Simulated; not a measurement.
**ScH3: one candidate of a structure search**

The task: take a trial cell of ScH3 to zero force and stress.

Program: an electronic-structure code. Level of theory: DFT PBE, scalar-relativistic, plane waves, PAW. These are calculated values, not measurements.

1 further run of the same task is left out (it didn't finish).

**1. Starting point**

The structure is hexagonal, space group P6/mmm (No. 191). The conventional cell has a = 8.705 Å, b = 8.705 Å, c = 4.468 Å, α = 90.00°, β = 90.00°, γ = 120.00°. Around Sc (site symmetry mmm) lie 6 H at 2.18 to 2.23 Å. H (site symmetry mmm) has 2 Sc at 2.23 Å as nearest neighbours. H (site symmetry mm2) is surrounded by 2 H at 2.18 Å and 2 Sc at 2.18 Å.

Structure file:

```cif
data_structure
_symmetry_space_group_name_H-M 'P 1'
_symmetry_Int_Tables_number 1
_cell_length_a 8.7052
_cell_length_b 8.7052
_cell_length_c 4.4676
_cell_angle_alpha 90.000
_cell_angle_beta 90.000
_cell_angle_gamma 120.000
_cell_volume 293.20
loop_
_atom_site_label
_atom_site_type_symbol
_atom_site_fract_x
_atom_site_fract_y
_atom_site_fract_z
_atom_site_occupancy
Sc1 Sc 0.50000 0.00000 0.00000 1
Sc2 Sc 0.50000 0.50000 0.00000 1
Sc3 Sc 0.00000 0.50000 0.00000 1
H1 H 0.50000 0.00000 0.50000 1
H2 H 0.50000 0.75000 0.00000 1
H3 H 0.50000 0.25000 0.00000 1
H4 H 0.25000 0.75000 0.00000 1
H5 H 0.75000 0.25000 0.00000 1
H6 H 0.50000 0.50000 0.50000 1
H7 H 0.25000 0.50000 0.00000 1
H8 H 0.75000 0.50000 0.00000 1
H9 H 0.00000 0.50000 0.50000 1
```

Recipe of the guess: 6-connected net, bridging atoms on its edges (P6/mmm, No. 191). Lengths come from tabulated atomic sizes and are only a guess.

**2. The guess as it stands, on a coarse mesh**

File input.yaml:

```yaml
crystal:
  lattice:
    - [8.70518238, 0.0, 0.0]
    - [-4.35259119, 7.53890909, 0.0]
    - [0.0, 0.0, 4.46764962]
  atoms:
    - { symbol: Sc, position: [0.5, 0.0, 0.0] }
    - { symbol: Sc, position: [0.5, 0.5, 0.0] }
    - { symbol: Sc, position: [0.0, 0.5, 0.0] }
    - { symbol: H, position: [0.5, 0.0, 0.5] }
    - { symbol: H, position: [0.5, 0.75, 0.0] }
    - { symbol: H, position: [0.5, 0.25, 0.0] }
    - { symbol: H, position: [0.25, 0.75, 0.0] }
    - { symbol: H, position: [0.75, 0.25, 0.0] }
    - { symbol: H, position: [0.5, 0.5, 0.5] }
    - { symbol: H, position: [0.25, 0.5, 0.0] }
    - { symbol: H, position: [0.75, 0.5, 0.0] }
    - { symbol: H, position: [0.0, 0.5, 0.5] }
basis:
  ecutwfc: 420
kpoints:
  mp_grid: { grid: [3, 3, 4] }
hamiltonian:
  xc: pbe
scf:
  occupations: { method: gaussian, width: 0.1 }
  lower_state_search: "off"
output:
  forces: true
  stress: true
  eigenvalues: true
```

The run is started by

```sh
$ dft run input.yaml --threads 1 --pin off --max-ram 2560MiB --backend cpu --events-out ev --progress --plain --runs-dir out
```

Output, shortened:

```text
[...]
SCF converged after 8 iterations
Free energy (F): -6548.285065 eV
[...]
E sigma→0 (E₀):  -6548.285065 eV
Fermi energy:    -0.635103 eV
[...]
--- Forces (eV/Å), atoms counted from 1 ---
  atom   1  Sc     0.00000000     0.00000000    -0.00000000
  atom   2  Sc     0.00000000     0.00000000    -0.00000000
  atom   3  Sc    -0.00000000     0.00000000     0.00000000
  atom   4  H     -0.00000000     0.00000000    -0.00000000
  atom   5  H      0.63022471     0.36386040    -0.00000000
  atom   6  H     -0.63022471    -0.36386040     0.00000000
  atom   7  H     -0.63022471     0.36386040    -0.00000000
  atom   8  H      0.63022471    -0.36386040     0.00000000
[...]
--- Stress (GPa, compression-positive) ---
       -6.274583       0.000000       0.000000
       -0.000000      -6.274583      -0.000000
        0.000000      -0.000000      -7.487377
  P = ⅓ Tr σ = -6.6788 GPa (-66.788 kbar)
--- Band table (eV; the first three rows and the last of 9) ---
[...]
```

It took 9.3 s on 1 thread of Arm Neoverse N1, shared host; peak memory 0.45 GiB.

Read-out: pressure -6.7 GPa, largest force 0.73 eV/Å, gap on this mesh 1.61 eV. A cheap, loose relaxation comes first.

(Part 1 of 3 ends here.)
